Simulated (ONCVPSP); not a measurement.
# Antimony: generating and testing an ONCV potential

Aim: build the potential from the settings below, then test how well it stands in for the atom: other configurations, scattering, ghost states and the plane-wave cutoff that it needs.

Program: ONCVPSP 4.0.1.1 (patched build). Reference atom: PBEsol, scalar-relativistic, spherical and spin-unpolarised. All values are calculated.

### Step 1. Starting point

The settings as typed:

```
element                 : antimony (Sb, Z = 51)
type                    : optimised norm-conserving Vanderbilt (ONCV)
frozen core             : [Ar] 3d10
valence charge          : 23
reference configuration : 4s2 4p6 4d10 5s2 5p3
partial waves           : 4s+5s: rc 1.55 bohr, ncon 5, nbas 9, qcut 7.5 1/bohr, 2 projectors; 4p+5p: rc 1.30 bohr, ncon 3, nbas 6, qcut 9.3 1/bohr, 2 projectors; 4d: rc 0.90 bohr, ncon 4, nbas 9, qcut 10.4 1/bohr, 2 projectors, debl 2.5 Ha
local potential         : polynomial inside 0.70 bohr (lpopt 5, dvloc0 2 Ha)
core correction         : not asked for
```

### Step 2. Generating the potential

Sb.dat

```
# ATOM AND REFERENCE CONFIGURATION
# atsym  z   nc   nv     iexc    psfile
  Sb 51.00    6    5  -116133      upf
#
#   n    l    f
    1    0    2.00
    2    0    2.00
    2    1    6.00
    3    0    2.00
    3    1    6.00
    3    2   10.00
    4    0    2.00
    4    1    6.00
    4    2   10.00
    5    0    2.00
    5    1    3.00
#
# PSEUDOPOTENTIAL AND OPTIMIZATION
# lmax
    2
#
#   l,   rc,      ep,       ncon, nbas, qcut
    0    1.55    0.00    5    9    7.50
    1    1.30    0.00    3    6    9.30
    2    0.90    0.00    4    9   10.40
#
# LOCAL POTENTIAL
# lloc, lpopt,  rc(5),   dvloc0
    4    5    0.70    2.00
#
# VANDERBILT-KLEINMAN-BYLANDER PROJECTORs
# l, nproj, debl
    0    2    3.80
    1    2    1.10
    2    2    2.50
#
# MODEL CORE CHARGE
# icmod, fcfact, rcfact
    0    0.00    0.00
#
# LOG DERIVATIVE ANALYSIS
# epsh1, epsh2, depsh
   -7.00    5.00    0.04
#
# OUTPUT GRID
# rlmax, drl
    6.00    0.01
#
# TEST CONFIGURATIONS
# ncnf
    4
# nvcnf
#   n    l    f
    5
    4    0    2.00
    4    1    6.00
    4    2   10.00
    5    0    2.00
    5    1    2.00
#
    5
    4    0    2.00
    4    1    6.00
    4    2   10.00
    5    0    2.00
    5    1    1.00
#
    5
    4    0    2.00
    4    1    6.00
    4    2   10.00
    5    0    2.00
    5    1    0.00
#
    5
    4    0    2.00
    4    1    6.00
    4    2   10.00
    5    0    2.00
    5    1    2.50
#
```

Launch:

```bash
$ oncvpsp.x < Sb.dat > Sb.out
```

What the program wrote to Sb.out (without the consistency checks and plot data):

```text
ONCVPSP  (Optimized Norm-Conservinng Vanderbilt PSeudopotential)
scalar-relativistic version 4.0.1.1, modified

#   n    l    f        energy (Ha)
    1    0    2.00    -1.1131426E+03
    2    0    2.00    -1.6939684E+02
    2    1    6.00    -1.5210016E+02
    3    0    2.00    -3.3201395E+01
    3    1    6.00    -2.7564070E+01
    3    2   10.00    -1.8956078E+01
    4    0    2.00    -5.4616443E+00
    4    1    6.00    -3.7348052E+00
    4    2   10.00    -1.2292648E+00
    5    0    2.00    -4.7319649E-01
    5    1    3.00    -1.7802957E-01

Reference configufation results
  iterations    25
  all-electron total energy (Ha)   -6.47862820D+03

Begin loop to  construct optimized pseudo wave functions
and semi-local pseudopoentials for all angular momenta

Calculating optimized projector #   1

 for l=   0

    Fraction of norm inside rc  0.989908
    Optimizing pswf for qcut=   7.50 a_B^-1,  ecut=  28.13 Ha
    Residual kinetic energy error=  8.14D-05 Ha

    Energy error per electron        Cutoff
         Ha          eV             Ha
         0.01000     0.27211        9.74
         0.00100     0.02721       21.72
         0.00010     0.00272       27.60
         0.00001     0.00027       88.75

Calculating optimized projector #   2

 for l=   0

    Fraction of norm inside rc  0.179632
    Optimizing pswf for qcut=   7.50 a_B^-1,  ecut=  28.13 Ha
    Residual kinetic energy error=  1.80D-04 Ha

    Energy error per electron        Cutoff
         Ha          eV             Ha
         0.01000     0.27211        9.42
         0.00100     0.02721       23.03
         0.00010     0.00272       35.99
         0.00001     0.00027      106.85

Calculating optimized projector #   1

 for l=   1

    Fraction of norm inside rc  0.920029
    Optimizing pswf for qcut=   9.30 a_B^-1,  ecut=  43.22 Ha
    Residual kinetic energy error=  3.91D-06 Ha

    Energy error per electron        Cutoff
         Ha          eV             Ha
         0.01000     0.27211       20.38
         0.00100     0.02721       24.99
         0.00010     0.00272       28.95
         0.00001     0.00027       32.87

Calculating optimized projector #   2

 for l=   1

    Fraction of norm inside rc  0.038237
    Optimizing pswf for qcut=   9.30 a_B^-1,  ecut=  43.22 Ha
    Residual kinetic energy error=  3.43D-06 Ha

    Energy error per electron        Cutoff
         Ha          eV             Ha
         0.01000     0.27211       15.78
         0.00100     0.02721       20.97
         0.00010     0.00272       25.12
         0.00001     0.00027       37.93

   Wellstate for l =  2  n =  5
     eigenvalue =   1.2707
     asymptotic potential =   1.7707
     half-point radius =  2.3441

Calculating optimized projector #   1

 for l=   2

    Fraction of norm inside rc  0.424271
    Optimizing pswf for qcut=  10.38 a_B^-1,  ecut=  53.87 Ha
    Residual kinetic energy error=  4.17D-04 Ha

    Energy error per electron        Cutoff
         Ha          eV             Ha
         0.01000     0.27211       39.31
         0.00100     0.02721       49.83
         0.00010     0.00272       91.81
         0.00001     0.00027      359.15

Calculating optimized projector #   2

 for l=   2

    Fraction of norm inside rc  0.085698
    Optimizing pswf for qcut=  10.38 a_B^-1,  ecut=  53.87 Ha
    Residual kinetic energy error=  4.32D-04 Ha

    Energy error per electron        Cutoff
         Ha          eV             Ha
         0.01000     0.27211       35.87
         0.00100     0.02721       48.91
         0.00010     0.00272       66.45
         0.00001     0.00027      424.96

Construct Vanderbilt / Kleinmman-Bylander projectors

B matrix Hermiticity error, ll=   0
   1   2    1.0302E-03

  Orthonormal projector coefficients  2.6250E+01  3.4090E+00

B matrix Hermiticity error, ll=   1
   1   2    5.0647E-04

  Orthonormal projector coefficients  1.8419E+01  2.1876E+00

B matrix Hermiticity error, ll=   2
   1   2    4.9129E-04

  Orthonormal projector coefficients  1.1696E+01  4.9779E+00

Pseudoatom total energy -240.967018

Diagnostic tests using Vanderbilt-Kleinman-Bylander pseudopotentials
  1 or more projectors used as specified by nproj input data

   l    rcore       rmatch      e in        delta e   norm test  slope test

   0   1.5579633   1.6052665  -5.4616443   0.0000026   1.0002606   1.0002186
   0   1.5579633   1.6052665  -0.4731965  -0.0000019   1.0001463   1.0001566

   1   1.3020205   1.3415526  -3.7348052   0.0000075   1.0002521   1.0002614
   1   1.3020205   1.3415526  -0.1780296   0.0000148   1.0001024   1.0000776

   2   0.9039429   0.9313885  -1.2292648   0.0000606   1.0002104   1.0002945
   2   0.9039429   0.9313885   1.2707352   0.0001033   1.0005648   1.0005648

 Testing for bound ghosts
   n   l    E NL Schr. Eq   E Basis Diag.   E Cutoff

   1   0       -5.461642       -5.461639    145.19
   2   0       -0.473198       -0.457765    145.19

   2   1       -3.734798       -3.734800     92.19
   3   1       -0.178015       -0.028515     92.19

   3   2       -1.229204       -1.212127    541.20

 Testing for highly-localized positive-energy ghosts
       l    <radius>/rc     E Basis Diag.   E Cutoff

       0        0.171338       -0.134628    145.19  WARNING - GHOST(+)

Test configuration 0

   n   l     f        eae           eps        diff
   1   0  2.0000-1113.14261742
   2   0  2.0000 -169.39683979
   2   1  6.0000 -152.10016207
   3   0  2.0000  -33.20139538
   3   1  6.0000  -27.56407027
   3   2 10.0000  -18.95607847
   4   0  2.0000   -5.46164435   -5.46164170    2.65D-06
   4   1  6.0000   -3.73480523   -3.73479772    7.50D-06
   4   2 10.0000   -1.22926478   -1.22920420    6.06D-05
   5   0  2.0000   -0.47319649   -0.47319842   -1.93D-06
   5   1  3.0000   -0.17802957   -0.17801477    1.48D-05

    Total energies and differences
      AE_ref= -6.47862820D+03  AE_tst= -6.47862820D+03  dif=  0.00D+00
      PS_ref= -2.40967018D+02  PS_tst= -2.40967018D+02  dif= -8.53D-14
      PSP excitation error=  8.53D-14

Test configuration 1

   n   l     f        eae           eps        diff
   1   0  2.0000-1113.45979477
   2   0  2.0000 -169.71247864
   2   1  6.0000 -152.41598657
   3   0  2.0000  -33.51649058
   3   1  6.0000  -27.87918025
   3   2 10.0000  -19.27116163
   4   0  2.0000   -5.77575994   -5.77554101    2.19D-04
   4   1  6.0000   -4.04882075   -4.04857224    2.49D-04
   4   2 10.0000   -1.54230101   -1.54208630    2.15D-04
   5   0  2.0000   -0.76106179   -0.76103806    2.37D-05
   5   1  2.0000   -0.44211936   -0.44207235    4.70D-05

    Total energies and differences
      AE_ref= -6.47862820D+03  AE_tst= -6.47832155D+03  dif=  3.07D-01
      PS_ref= -2.40967018D+02  PS_tst= -2.40660316D+02  dif=  3.07D-01
      PSP excitation error= -4.85D-05

Test configuration 2

   n   l     f        eae           eps        diff
   1   0  2.0000-1113.83132742
   2   0  2.0000 -170.08090908
   2   1  6.0000 -152.78477244
   3   0  2.0000  -33.88378005
   3   1  6.0000  -28.24649626
   3   2 10.0000  -19.63843696
   4   0  2.0000   -6.14078855   -6.13996816    8.20D-04
   4   1  6.0000   -4.41355695   -4.41265062    9.06D-04
   4   2 10.0000   -1.90490443   -1.90422533    6.79D-04
   5   0  2.0000   -1.08434701   -1.08423684    1.10D-04
   5   1  1.0000   -0.73967346   -0.73950822    1.65D-04

    Total energies and differences
      AE_ref= -6.47862820D+03  AE_tst= -6.47773311D+03  dif=  8.95D-01
      PS_ref= -2.40967018D+02  PS_tst= -2.40071827D+02  dif=  8.95D-01
      PSP excitation error= -1.02D-04

Test configuration 3

   n   l     f        eae           eps        diff
   1   0  2.0000-1114.24755599
   2   0  2.0000 -170.49223930
   2   1  6.0000 -153.19665073
   3   0  2.0000  -34.29327097
   3   1  6.0000  -28.65602685
   3   2 10.0000  -20.04791359
   4   0  2.0000   -6.54650935   -6.54329349    3.22D-03
   4   1  6.0000   -4.81873360   -4.81566222    3.07D-03
   4   2 10.0000   -2.30655735   -2.30434485    2.21D-03
   5   0  2.0000   -1.43249165   -1.43200359    4.88D-04

    Total energies and differences
      AE_ref= -6.47862820D+03  AE_tst= -6.47683476D+03  dif=  1.79D+00
      PS_ref= -2.40967018D+02  PS_tst= -2.39173581D+02  dif=  1.79D+00
      PSP excitation error=  1.19D-05

Test configuration 4

   n   l     f        eae           eps        diff
   1   0  2.0000-1113.29351413
   2   0  2.0000 -169.54714694
   2   1  6.0000 -152.25054234
   3   0  2.0000  -33.35149744
   3   1  6.0000  -27.71417834
   3   2 10.0000  -19.10617507
   4   0  2.0000   -5.61139771   -5.61130615    9.16D-05
   4   1  6.0000   -3.88452870   -3.88442864    1.00D-04
   4   2 10.0000   -1.37862828   -1.37851237    1.16D-04
   5   0  2.0000   -0.61179000   -0.61178245    7.55D-06
   5   1  2.5000   -0.30506402   -0.30503831    2.57D-05

    Total energies and differences
      AE_ref= -6.47862820D+03  AE_tst= -6.47850792D+03  dif=  1.20D-01
      PS_ref= -2.40967018D+02  PS_tst= -2.40846719D+02  dif=  1.20D-01
      PSP excitation error= -1.97D-05
```

Run time: 6.2 s. Hardware: 1 thread of Neoverse-N1, shared host.

Partial waves on a coarse radial grid (AE all-electron, PS pseudo):

```
r (bohr)    4p AE   4p PS
   0.078   0.4144  0.0343
   0.155  -0.2870  0.1306
   0.232  -0.6870  0.2774
   0.310  -0.5108  0.4591
   0.388  -0.0442  0.6526
   0.465   0.4447  0.8340
   0.542   0.8350  0.9878
   0.620   1.0924  1.1019
   0.698   1.2199  1.1666
   0.775   1.2472  1.1818
   0.852   1.2066  1.1534
   0.930   1.1223  1.0884
   1.008   1.0152  0.9980
   1.085   0.9011  0.8943
   1.162   0.7876  0.7858
   1.240   0.6789  0.6786
   1.318   0.5796  0.5795
   1.395   0.4920  0.4919
   1.472   0.4152  0.4151
   1.550   0.3477  0.3476
   1.628   0.2901  0.2900
   1.705   0.2416  0.2416
   1.782   0.2007  0.2007
   1.860   0.1659  0.1659
   1.938   0.1369  0.1368
   2.015   0.1129  0.1129
```

### Step 3. Transferability, from the output's test configurations

Excitation and ionisation energies from 4s2 4p6 4d10 5s2 5p3, with the error of the potential.

| valence configuration | charge | ΔE all-electron (eV) | error AE − PS (meV) |
| --- | --- | --- | --- |
| 4s2 4p6 4d10 5s2 5p2 | +1 | 8.344 | -1.3 |
| 4s2 4p6 4d10 5s2 5p1 | +2 | 24.357 | -2.8 |
| 4s2 4p6 4d10 5s2 5p0 | +3 | 48.802 | +0.3 |
| 4s2 4p6 4d10 5s2 5p2.5 | +0.5 | 3.273 | -0.5 |

### Step 4. Does it scatter like the atom?

Taken from the files of the generation run. The phase is arctan(r·R′/R) of the radial function R, unwrapped, with energies in Ha. A pole is an energy at which the radial function vanishes at the test radius. The pseudo phase is shifted by a multiple of π to meet the all-electron one at the reference energy. Levels narrower than the energy grid can be missing from the poles. The last column is the largest difference on the grid between −0.5 and +0.5 Ha.

| channel | radius (bohr) | reference (Ha) | poles AE | poles PS | window around the reference with phases within 0.05 rad (Ha) | largest difference near zero (rad) |
| --- | --- | --- | --- | --- | --- | --- |
| s | 1.58 | -0.47 | -5.31, 4.87 | -5.31, -0.14, 4.95 | below -0.2 | 3.136 |
| p | 1.32 | -0.18 | -2.81 | -2.81 | the whole range | 0.000 |
| d | 0.91 | -1.23 | none | none | the whole range | 0.000 |

Phases (rad) along the scan:

```
E (Ha)    s AE    s PS    p AE    p PS
 -6.96   1.281   1.281   1.167   1.167
 -6.32   1.194   1.194   1.079   1.079
 -5.68  -0.115  -0.116   0.906   0.906
 -5.04  -1.691  -1.691   0.433   0.433
 -4.40  -1.797  -1.797  -0.694  -0.694
 -3.76  -1.862  -1.863  -1.297  -1.297
 -3.12  -1.931  -1.931  -1.511  -1.511
 -2.48  -2.024  -2.025  -1.622  -1.622
 -1.84  -2.175  -2.175  -1.698  -1.698
 -1.20  -2.460  -2.461  -1.764  -1.764
 -0.56  -3.039  -3.039  -1.831  -1.831
  0.08  -3.761  -6.895  -1.909  -1.909
  0.72  -4.178  -7.315  -2.014  -2.014
  1.36  -4.383  -7.520  -2.170  -2.171
  2.00  -4.497  -7.635  -2.436  -2.438
  2.64  -4.571  -7.709  -2.902  -2.910
  3.28  -4.623  -7.761  -3.506  -3.519
  3.92  -4.664  -7.802  -3.949  -3.962
  4.56  -4.698  -7.835  -4.197  -4.209
```

### Step 5. Convergence and ghost test

From the same output: the cutoffs (Ha) at which the residual kinetic energy of the hardest occupied pseudo-wave falls to 1 and 0.1 mHa per electron are 50 Ha and 92 Ha.

The program's own ghost test: no bound ghost flagged; GHOST(+) flagged for s at -3.7 eV.

Cutoff (Ha) at which the first wave of each channel reaches a given error (Ha per electron):

```
  error     s     p      d
1.0e-02   9.7  20.4   39.3
3.2e-03  18.3  22.9   44.7
1.0e-03  21.7  25.0   49.8
3.2e-04  24.7  27.0   55.0
1.0e-04  27.6  29.0   91.8
3.2e-05  57.7  30.6  290.4
1.0e-05  88.7  32.9  359.1
```

### Step 6. Results

| quantity | value |
| --- | --- |
| cutoffs for 1 and 0.1 mHa per electron, occupied waves | 50 Ha and 92 Ha |
| bound ghosts | none below the valence levels; a pole at negative energy in s is suspect |
| GHOST(+) flags | s at -4 eV |
| largest test error (AE − PS) | -2.8 meV, for 4s2 4p6 4d10 5s2 5p1 |
| largest phase difference near zero energy, channels read | 3.136 rad |

**Reading.** By total energies transferability is very good: the largest error is 2.8 meV on 24.4 eV, for 4s2 4p6 4d10 5s2 5p1. By its cutoff, 50 Ha for the looser tolerance, it is hard. At the looser tolerance the 4d wave is the slowest; 4p needs 25 Ha. The ghost test, which looks below the valence levels, finds nothing, but the pseudo curve has an extra pole at negative energy (s at -0.14 Ha): a spurious bound state among the atom's levels is likely, and the file can't be cleared. Near zero energy the largest phase difference among the channels read is 3.14 rad, in the s channel. A step near π is an extra or missing state, not a misfit of shape. The pseudo curves have a pole with no partner nearby in the atom's: s at -0.14 Ha. The program also flags highly localised states, GHOST(+) (s). These are tests on the free atom; a crystal test is still owed.
